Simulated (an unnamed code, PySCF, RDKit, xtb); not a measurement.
**CH5KN+: a search for the lowest isomer**

Only the formula CH5KN+ is given (charge +1). Aim: find the structure of lowest free energy at 298.15 K, then its properties.

Plan: many cheap relaxations first (GFN2-xTB), then density-functional screening, relaxation at PBE0-D3(BJ)/def2-SVP, vibrations and a final energy. The numbers are computed, not measured.

4 further runs of the same task are left out: 4 set aside as unsound or not needed.

## (1) Candidates

A program enumerates the bonding patterns with one Lewis structure each (two rings at most, one unusual centre or charged pair), with their diastereomers. O–O, O–halogen and N–halogen bonds and N–N–N chains are not drawn. That gives 3 candidates.

```
label            SMILES     spin
 c439    [NH3+][CH2][K]  singlet
 c842  [CH2+][K-][NH3+]  singlet
 c922        C[NH2+][K]  singlet
```

Candidates are built by distance geometry, with a force field where one applies, in up to four conformers (letters a to d). 6 starts with atoms placed at random are added, to find patterns that the rules miss.

## (2) First filter: tight binding

All 9 starts are relaxed the same way. One of them, c922a (enumerated, embedded by distance geometry and UFF), in full:

start.xyz

```xyz
8
c922a
C     -2.323903     2.392050    -1.234763
K      0.398466     0.677996    -1.059428
N     -1.300473     2.180363    -0.211612
H     -2.800314     1.419720    -1.570963
H     -1.809412     2.839113    -2.122266
H     -3.084032     3.029942    -0.904186
H     -1.816421     1.744003     0.641258
H     -0.940893     3.074990     0.051382
```

On the command line:

```bash
xtb start.xyz --gfn 2 --opt --chrg 1
```

Log, cut to the lines that bear on the results:

```text
* xtb version 6.7.1
[...]
          :  # basis functions                  17          :
[...]
          :  # electrons                        14          :
[...]
          :  Hamiltonian                  GFN2-xTB          :
[...]
          :  net charge                          1          :
          :  unpaired electrons                  0          :
[...]
   *** convergence criteria satisfied after 16 iterations ***
[...]
   *** GEOMETRY OPTIMIZATION CONVERGED AFTER 9 ITERATIONS ***
[...]
   *** convergence criteria satisfied after 3 iterations ***
[...]
         ::                     SUMMARY                     ::
         :::::::::::::::::::::::::::::::::::::::::::::::::::::
         :: total energy              -7.439682811157 Eh    ::
         :: gradient norm              0.000146139414 Eh/a0 ::
         :: HOMO-LUMO gap              1.807809628623 eV    ::
         ::.................................................::
         :: SCC energy                -7.535343742706 Eh    ::
         :: -> isotropic ES            0.143140043211 Eh    ::
         :: -> anisotropic ES         -0.004180542784 Eh    ::
         :: -> anisotropic XC          0.007208314246 Eh    ::
         :: -> dispersion             -0.002251756394 Eh    ::
         :: repulsion energy           0.095660931550 Eh    ::
         :: add. restraining           0.000000000000 Eh    ::
         :: total charge               1.000000000000 e     ::
         :::::::::::::::::::::::::::::::::::::::::::::::::::::
[...]
         7        2.0000           -0.5541460             -15.0791 (HOMO)
         8                         -0.4877103             -13.2713 (LUMO)
[...]
     #   Z          covCN         q      C6AA      α(0)
     1   6 C        3.830    -0.062    21.673     6.624
     2  19 K        0.816     0.792   178.396    44.914
     3   7 N        3.270    -0.324    28.306     7.902
     4   1 H        0.925     0.072     2.068     2.249
     5   1 H        0.925     0.072     2.069     2.249
     6   1 H        0.924     0.071     2.073     2.252
     7   1 H        0.870     0.190     1.157     1.685
     8   1 H        0.870     0.190     1.157     1.685
[...]
     #   Z sym  total        # sym  WBO       # sym  WBO       # sym  WBO
 ---------------------------------------------------------------------------
     1   6 C    3.963 --     3 N    1.012     6 H    0.978     4 H    0.975
                             5 H    0.975
     2  19 K    0.383 --     3 N    0.326
     3   7 N    3.245 --     1 C    1.012     8 H    0.948     7 H    0.948
                             2 K    0.326
     4   1 H    0.995 --     1 C    0.975
     5   1 H    0.995 --     1 C    0.975
     6   1 H    0.995 --     1 C    0.978
     7   1 H    0.964 --     3 N    0.948
     8   1 H    0.964 --     3 N    0.948
 ---------------------------------------------------------------------------
[...]
molecular dipole:
                 x           y           z       tot (Debye)
 q only:        0.050       1.828      -1.778
   full:        0.160       1.777      -1.729       6.314
molecular quadrupole (traceless):
[...]
          | TOTAL ENERGY               -7.439682811157 Eh   |
          | GRADIENT NORM               0.000146139414 Eh/α |
          | HOMO-LUMO GAP               1.807809628623 eV   |
           -------------------------------------------------
[...]
```

## (3) Distinct minima at GFN2-xTB

8 of the 9 relaxations converged; 1 ended on a minimum already found. 7 distinct structures remain:

```
label             start               SMILES after     spin  energy (kcal/mol)           note
c922a  drawn and random                 C[NH2+][K]  singlet                0.0               
 c505            random                 C[NH2+][K]  singlet                0.0               
c439a  drawn and random             [NH3+][CH2][K]  singlet               45.1               
 c449            random  [H][H].[H][H][K][N][CH] ‡  singlet               58.3  loosely bound
 c431            random      [H][H].[NH2][CH][K] ‡  singlet               62.1     fell apart
 c964            random      [H][H].[NH2][CH][K] ‡  singlet               62.1     fell apart
c842a             drawn            [CH2][K][NH3] ‡  singlet              104.1
```

‡ marks the bonded skeleton alone, with all bonds drawn single: no Lewis structure was assigned that passes a check against the bond lengths.

## (4) Second filter: single points

A choice of the minima (the low ones first, few conformers of a pattern, up to a cap) and the lowest that fell apart get a single point at r2SCAN-D4/def2-SVP on the tight-binding geometry, and one at HF/STO-3G for comparison. The lowest singlets are also tried as triplets at the same geometry (label ending in t). The first, c922a:

input.yaml

```yaml
crystal:
  periodic: [false, false, false]
  atoms:
    - {symbol: C, position_ang: [-2.350774, 2.410158, -1.246412]}
    - {symbol: K, position_ang: [0.684451, 0.457912, -1.125195]}
    - {symbol: "N", position_ang: [-1.349087, 2.180597, -0.194167]}
    - {symbol: H, position_ang: [-2.796851, 1.460243, -1.536484]}
    - {symbol: H, position_ang: [-1.869865, 2.861057, -2.112964]}
    - {symbol: H, position_ang: [-3.149895, 3.077583, -0.909402]}
    - {symbol: H, position_ang: [-1.843711, 1.817569, 0.618885]}
    - {symbol: H, position_ang: [-1.001251, 3.093058, 0.095161]}
basis:
  gaussian: {orbitals: def2-SVP}
total_charge: 1
hamiltonian: {xc: r2scan, dispersion: d4}
scf: {lower_state_search: "off"}
```

On the command line:

```bash
dft run input.yaml --threads 2 --pin off --max-ram 4350MiB --events-out events.jsonl --progress --plain --runs-dir runs
```

Log, cut to the lines that bear on the results:

```text
Warning: RAYON_NUM_THREADS=2 ignored (pool sized by the plan → 2); use --threads N
Functional definition: r2SCAN
  name "r2SCAN"
[...]
896 factors; their error is unknown
[...]
mean field -18922.66052548 eV, -695.3949480715 hartree, gradient 3.6e-6 eV, S^2 0.000000; 0 other end points of the search recorded, 0 dependent functions left out
reference -18922.66056324 eV, -695.3949494591 hartree; 18, 18 occupied and 59, 59 virtual orbitals, 896 factors
Total energy: -18922.68066375 eV, -695.3956881392 hartree
Checks for a lower state left out: stability, starts, cluster_reference, orbital_swaps, neighbouring_geometries, increment
```

Run time: 3.6 s. Hardware: 2 threads of AMD EPYC (Zen 3), shared host.

Relative energies in kcal/mol, each column from its lowest structure that stays in one piece:

```
 label                     SMILES     spin  GFN2-xTB  HF/STO-3G  r2SCAN-D4/def2-SVP
 c922a                 C[NH2+][K]  singlet       0.0        0.0                 0.0
  c505                 C[NH2+][K]  singlet       0.0        0.2                 0.0
 c439a             [NH3+][CH2][K]  singlet      45.1       70.5                49.2
  c449  [H][H].[H][H][K][N][CH] ‡  singlet      58.3       92.7                64.5
  c431      [H][H].[NH2][CH][K] ‡  singlet      62.1       91.7                65.8
c439at             [NH3+][CH2][K]  triplet         –          –               135.4
c922at                 C[NH2+][K]  triplet         –          –               145.8
```

‡ marks the bonded skeleton alone, with all bonds drawn single: no Lewis structure was assigned that passes a check against the bond lengths.

## (5) Third filter: density-functional geometries

3 candidates are relaxed at PBE0-D3(BJ)/def2-SVP (chosen among the lowest in one piece). The first, c922a:

Edit input.yaml of step 4 so:

```diff
@@ -12,5 +12,11 @@
 basis:
-  gaussian: {orbitals: def2-SVP}
+  gaussian:
+    orbitals: def2-SVP
 total_charge: 1
-hamiltonian: {xc: r2scan, dispersion: d4}
-scf: {lower_state_search: "off"}
+hamiltonian:
+  xc: {name: PBE0}
+  dispersion: d3bj
+scf:
+  lower_state_search: "off"
+relax:
+  f_tol: 0.003
```

On the command line:

```bash
dft run input.yaml --threads 2 --pin off --max-ram 4350MiB --events-out events.jsonl --progress --plain --runs-dir runs
```

Log, cut to the lines that bear on the results:

```text
Warning: RAYON_NUM_THREADS=2 ignored (pool sized by the plan → 2); use --threads N
[...]
Functional definition: PBE0
  name "PBE0"
[...]
853 factors; integrals over basis functions are off by at most 2.4e-4 eV
[...]
mean field -18917.48854352 eV, -695.2048812400 hartree, gradient 1.0e-6 eV, S^2 0.000000; 0 other end points of the search recorded, 0 dependent functions left out
[...]
reference -18917.48861253 eV, -695.2048837760 hartree; 18, 18 occupied and 59, 59 virtual orbitals, 853 factors
relax step   1: F+E_penalty+E_count = -18917.59216412 eV  Δ(F+E_penalty+E_count) = +0.000e0 eV  max|allowed force component| = 5.508e-1 eV/Å  Δτ_max = 0.0000 Å  (13 SCF iters, accepted)
[...]
relax step   5: F+E_penalty+E_count = -18917.61334987 eV  Δ(F+E_penalty+E_count) = -1.838e-5 eV  max|allowed force component| = 3.557e-3 eV/Å  Δτ_max = 0.0044 Å  (12 SCF iters, accepted)
[...]
Total energy: -18917.61342030 eV, -695.2094703773 hartree
Atom 0 at    -2.346415     2.409699    -1.240783 Å, force    -0.000162    -0.000103    -0.000528 eV/Å
Atom 1 at     0.635897     0.494819    -1.110002 Å, force    -0.000104     0.000060    -0.000002 eV/Å
Atom 2 at    -1.340821     2.174488    -0.196832 Å, force     0.000101     0.000439     0.001324 eV/Å
Atom 3 at    -2.798687     1.455539    -1.551458 Å, force    -0.000119    -0.000127    -0.000088 eV/Å
Atom 4 at    -1.872704     2.857857    -2.127490 Å, force     0.000024     0.000122    -0.000127 eV/Å
Atom 5 at    -3.165911     3.078405    -0.930218 Å, force     0.000018     0.000009     0.000137 eV/Å
Atom 6 at    -1.812584     1.809829     0.633325 Å, force     0.000104    -0.000193    -0.000336 eV/Å
Atom 7 at    -0.975758     3.077541     0.112882 Å, force     0.000138    -0.000206    -0.000379 eV/Å
Dipole moment:     0.747536    -0.507645    -0.034616 e Å
Checks for a lower state left out: stability, starts, cluster_reference, orbital_swaps, neighbouring_geometries, increment
```

It took 31 s on 2 threads of AMD EPYC (Zen 3), shared host.

Energy change by step (eV): 0.0000, -0.0193, -0.0210, -0.0212, -0.0212, -0.0212.

After the run. Bond lengths: C1–N3 1.468 Å, K2–N3 2.750 Å, C1–H4 1.101 Å, C1–H5 1.101 Å, C1–H6 1.102 Å, N3–H7 1.022 Å, N3–H8 1.022 Å. Some angles: C1–N3–K2 110.7°, C1–N3–H7 108.6°, C1–N3–H8 108.6°, K2–N3–H7 112.6°, K2–N3–H8 112.6°, N3–C1–H4 110.1°, N3–C1–H5 110.1°, N3–C1–H6 114.0°, H7–N3–H8 103.5°, H4–C1–H5 107.6°.

## (6) After refinement

```
label     spin  r2SCAN-D4/def2-SVP (kcal/mol)  PBE0-D3(BJ)/def2-SVP, relaxed (kcal/mol)  time                   note
c922a  singlet                            0.0                                       0.0  31 s                       
 c505  singlet                            0.0                                       0.0  33 s  same minimum as c922a
c439a  singlet                           49.2                                      47.9  33 s
```

c922a: Bond lengths: C1–N3 1.468 Å, K2–N3 2.750 Å, C1–H4 1.101 Å, C1–H5 1.101 Å, C1–H6 1.102 Å, N3–H7 1.022 Å, N3–H8 1.022 Å. Some angles: C1–N3–K2 110.7°, C1–N3–H7 108.6°, C1–N3–H8 108.6°, K2–N3–H7 112.6°, K2–N3–H8 112.6°, N3–C1–H4 110.1°, N3–C1–H5 110.1°, N3–C1–H6 114.0°, H7–N3–H8 103.5°, H4–C1–H5 107.6°.

c505: Bond lengths: C1–N3 1.468 Å, K2–N3 2.750 Å, C1–H4 1.101 Å, N3–H5 1.022 Å, N3–H6 1.022 Å, C1–H7 1.102 Å, C1–H8 1.101 Å. Some angles: C1–N3–K2 110.7°, C1–N3–H5 108.6°, C1–N3–H6 108.6°, K2–N3–H5 112.6°, K2–N3–H6 112.6°, N3–C1–H4 110.1°, N3–C1–H7 114.0°, N3–C1–H8 110.1°, H5–N3–H6 103.5°, H4–C1–H7 107.5°.

c439a: Bond lengths: C1–K2 2.798 Å, C1–N3 1.514 Å, N3–H4 1.024 Å, N3–H5 1.024 Å, N3–H6 1.032 Å, C1–H7 1.105 Å, C1–H8 1.105 Å. Some angles: K2–C1–N3 133.2°, K2–C1–H7 104.4°, K2–C1–H8 104.4°, N3–C1–H7 103.7°, N3–C1–H8 103.7°, C1–N3–H4 110.7°, C1–N3–H5 110.7°, C1–N3–H6 116.6°, H7–C1–H8 104.5°, H4–N3–H5 105.7°.

## (7) Are they minima? Harmonic frequencies

The lowest few in one piece go on as finalists. Harmonic vibrations at PBE0-D3(BJ)/def2-SVP test each finalist and give the zero-point energy and the thermal terms. The first, c922a:

input.yaml

```yaml
crystal:
  periodic: [false, false, false]
  atoms:
    - {symbol: C, position_ang: [-2.346415, 2.409699, -1.240783]}
    - {symbol: K, position_ang: [0.635897, 0.494819, -1.110002]}
    - {symbol: N, position_ang: [-1.340821, 2.174488, -0.196832]}
    - {symbol: H, position_ang: [-2.798687, 1.455539, -1.551458]}
    - {symbol: H, position_ang: [-1.872704, 2.857857, -2.127490]}
    - {symbol: H, position_ang: [-3.165911, 3.078405, -0.930218]}
    - {symbol: H, position_ang: [-1.812584, 1.809829, 0.633325]}
    - {symbol: H, position_ang: [-0.975758, 3.077541, 0.112882]}
basis:
  gaussian:
    orbitals: def2-SVP
total_charge: 1
hamiltonian:
  xc: {name: PBE0}
  dispersion: d3bj
scf:
  lower_state_search: "off"
phonons: {}
```

On the command line:

```bash
dft run input.yaml --threads 2 --pin off --max-ram 4350MiB --events-out events.jsonl --progress --plain --runs-dir runs
```

Log, cut to the lines that bear on the results:

```text
Warning: RAYON_NUM_THREADS=2 ignored (pool sized by the plan → 2); use --threads N
Functional definition: PBE0
  name "PBE0"
[...]
853 factors; integrals over basis functions are off by at most 2.5e-4 eV
[...]
mean field -18917.50891146 eV, -695.2056297480 hartree, gradient 1.2e-6 eV, S^2 0.000000; 0 other end points of the search recorded, 0 dependent functions left out
[...]
reference -18917.50898102 eV, -695.2056323042 hartree; 18, 18 occupied and 59, 59 virtual orbitals, 853 factors
[...]
853 factors; integrals over basis functions are off by at most 2.5e-4 eV
[...]
mean field -18917.50873683 eV, -695.2056233304 hartree, gradient 1.8e-6 eV, S^2 0.000000; 0 other end points of the search recorded, 0 dependent functions left out
[...]
reference -18917.50880636 eV, -695.2056258857 hartree; 18, 18 occupied and 59, 59 virtual orbitals, 853 factors
[...]
Atom 1 at     0.635897     0.494819    -1.110002 Å, force    -0.000105     0.000060    -0.000003 eV/Å
Atom 2 at    -1.340821     2.174488    -0.196832 Å, force     0.000121     0.000441     0.001316 eV/Å
Atom 3 at    -2.798687     1.455539    -1.551458 Å, force    -0.000125    -0.000142    -0.000094 eV/Å
Atom 4 at    -1.872704     2.857857    -2.127490 Å, force     0.000016     0.000116    -0.000121 eV/Å
Atom 5 at    -3.165911     3.078405    -0.930218 Å, force     0.000022     0.000005     0.000134 eV/Å
Atom 6 at    -1.812584     1.809829     0.633325 Å, force     0.000090    -0.000198    -0.000326 eV/Å
Atom 7 at    -0.975758     3.077541     0.112882 Å, force     0.000132    -0.000207    -0.000383 eV/Å
Dipole moment:     0.747537    -0.507645    -0.034616 e Å
Vibrations: 94.20 159.93 228.42 465.45 992.38 996.21 1077.05 1215.95 1341.78 1448.85 1477.32 1502.57 1644.89 3052.19 3141.13 3157.74 3511.19 3573.03 cm⁻¹, zero-point energy 1.802747 eV
Checks for a lower state left out: stability, starts, cluster_reference, orbital_swaps, neighbouring_geometries, increment
```

Wall time 2.9 min (2 threads of AMD EPYC (Zen 3), shared host).

## (8) Zero-point energy and free-energy terms

At 298.15 K and 1 atm, ideal gas, rigid rotor and harmonic oscillator:

```
label          SMILES     spin  point group  lowest mode (cm⁻¹)  zero-point (kcal/mol)  G − E (kcal/mol)
c922a      C[NH2+][K]  singlet           Cs                  94                   41.6              23.7
c439a  [NH3+][CH2][K]  singlet           Cs                 157                   41.6              24.0
```

## (9) The final energy

Single points at CCSD(T)/def2-TZVPP on the refined geometries decide the order.

c922a, CCSD(T)/def2-TZVPP:

input.yaml

```yaml
basis:
  gaussian: {orbitals: def2-TZVPP}
crystal:
  periodic: [false, false, false]
  atoms:
    - {symbol: C, position_ang: [-2.346415, 2.409699, -1.240783]}
    - {symbol: K, position_ang: [0.635897, 0.494819, -1.110002]}
    - {symbol: "N", position_ang: [-1.340821, 2.174488, -0.196832]}
    - {symbol: H, position_ang: [-2.798687, 1.455539, -1.551458]}
    - {symbol: H, position_ang: [-1.872704, 2.857857, -2.127490]}
    - {symbol: H, position_ang: [-3.165911, 3.078405, -0.930218]}
    - {symbol: H, position_ang: [-1.812584, 1.809829, 0.633325]}
    - {symbol: H, position_ang: [-0.975758, 3.077541, 0.112882]}
total_charge: 1
correlation: {method: ccsd_t, frozen_orbitals: {K: 5, "N": 1, C: 1, H: 0}}
```

On the command line:

```bash
dft run input.yaml --threads 2 --pin off --max-ram 4350MiB --events-out events.jsonl --progress --plain --runs-dir runs
```

Log, cut to the lines that bear on the results:

```text
Warning: RAYON_NUM_THREADS=2 ignored (pool sized by the plan → 2); use --threads N
Functional definition: HF
  name "HF"
[...]
1083 factors; integrals over basis functions are off by at most 9.5e-4 eV
[...]
mean field -18892.62732439 eV, -694.2912482886 hartree, gradient 6.1e-6 eV, S^2 0.000000; 0 other end points of the search recorded, 0 dependent functions left out
7 core orbitals not correlated: weight in the atoms' cores, before any rotation towards them, 1.000 or more for the frozen orbitals, at most 0.000 for the correlated occupied ones
reference -18892.62732439 eV, -694.2912482886 hartree; 11, 11 occupied and 147, 147 virtual orbitals, 1083 factors
second order -15.18879716 eV of doubles, -0.00000000 eV of singles
cycle   1  -15.81573274 eV  change   -6.3e-1 eV  update   6.1e-2
[...]
cycle   9  -16.15099138 eV  change    2.3e-6 eV  update   9.5e-6
perturbative correction -0.45532941 eV, -0.0167330471 hartree
Total energy: -18909.23364518 eV, -694.9015193213 hartree
```

Wall time 67 s (2 threads of AMD EPYC (Zen 3), shared host); peak memory 1.4 GiB.

## (10) c439a at CCSD(T)/def2-TZVPP

input.yaml

```yaml
basis:
  gaussian:
    orbitals: def2-TZVPP
crystal:
  periodic: [false, false, false]
  atoms:
    - symbol: C
      position_ang: [-1.410272, 2.546770, -0.415012]
    - symbol: K
      position_ang: [1.381821, 2.725434, -0.357114]
    - symbol: N
      position_ang: [-2.381226, 1.748882, -1.259532]
    - symbol: H
      position_ang: [-2.200588, 0.745442, -1.166910]
    - symbol: H
      position_ang: [-2.255941, 1.962295, -2.252941]
    - symbol: H
      position_ang: [-3.385280, 1.881289, -1.059997]
    - symbol: H
      position_ang: [-1.749410, 3.591289, -0.541147]
    - symbol: H
      position_ang: [-1.690056, 2.287414, 0.622482]
total_charge: 1
correlation:
  method: ccsd_t
  frozen_orbitals: {K: 5, "N": 1, C: 1, H: 0}
```

On the command line:

```bash
dft run input.yaml --threads 2 --pin off --max-ram 4350MiB --events-out events.jsonl --progress --plain --runs-dir runs
```

Log, cut to the lines that bear on the results:

```text
Warning: RAYON_NUM_THREADS=2 ignored (pool sized by the plan → 2); use --threads N
Functional definition: HF
  name "HF"
[...]
1082 factors; integrals over basis functions are off by at most 1.2e-3 eV
[...]
mean field -18890.46436321 eV, -694.2117609313 hartree, gradient 2.0e-6 eV, S^2 0.000000; 0 other end points of the search recorded, 0 dependent functions left out
7 core orbitals not correlated: weight in the atoms' cores, before any rotation towards them, 1.000 or more for the frozen orbitals, at most 0.000 for the correlated occupied ones
reference -18890.46436321 eV, -694.2117609313 hartree; 11, 11 occupied and 147, 147 virtual orbitals, 1082 factors
second order -15.26256298 eV of doubles, -0.00000000 eV of singles
cycle   1  -15.89024141 eV  change   -6.3e-1 eV  update   6.2e-2
[...]
cycle  10  -16.22937764 eV  change    1.2e-5 eV  update   1.2e-5
perturbative correction -0.47296778 eV, -0.0173812452 hartree
Total energy: -18907.16670862 eV, -694.8255608041 hartree
```

Run time: 72 s. Hardware: 2 threads of AMD EPYC (Zen 3), shared host; peak memory 1.4 GiB.

## (11) Free energies and the winner

Energies in kcal/mol from c922a; G adds the thermal terms to the CCSD(T)/def2-TZVPP energy. The columns left of the relaxed level are at the tight-binding geometries.

```
label          SMILES     spin  GFN2-xTB  HF/STO-3G  r2SCAN-D4/def2-SVP  PBE0-D3(BJ)/def2-SVP  HF/def2-TZVPP  MP2/def2-TZVPP  CCSD(T)/def2-TZVPP     G  share at equilibrium     T1
c922a      C[NH2+][K]  singlet       0.0        0.0                 0.0                   0.0            0.0             0.0                 0.0   0.0               100.0 %  0.007
c439a  [NH3+][CH2][K]  singlet      45.1       70.5                49.2                  47.9           49.9            48.2                47.7  47.9               < 0.1 %  0.007
```

Lowest found: c922a, `C[NH2+][K]`, a singlet of point group Cs. Bond lengths: C1–N3 1.468 Å, K2–N3 2.750 Å, C1–H4 1.101 Å, C1–H5 1.101 Å, C1–H6 1.102 Å, N3–H7 1.022 Å, N3–H8 1.022 Å. Some angles: C1–N3–K2 110.7°, C1–N3–H7 108.6°, C1–N3–H8 108.6°, K2–N3–H7 112.6°, K2–N3–H8 112.6°, N3–C1–H4 110.1°, N3–C1–H5 110.1°, N3–C1–H6 114.0°, H7–N3–H8 103.5°, H4–C1–H5 107.6°.

```xyz
8

C    -2.3464    2.4097   -1.2408
K     0.6359    0.4948   -1.1100
N    -1.3408    2.1745   -0.1968
H    -2.7987    1.4555   -1.5515
H    -1.8727    2.8579   -2.1275
H    -3.1659    3.0784   -0.9302
H    -1.8126    1.8098    0.6333
H    -0.9758    3.0775    0.1129
```

(Continued in part 2 of 2.)
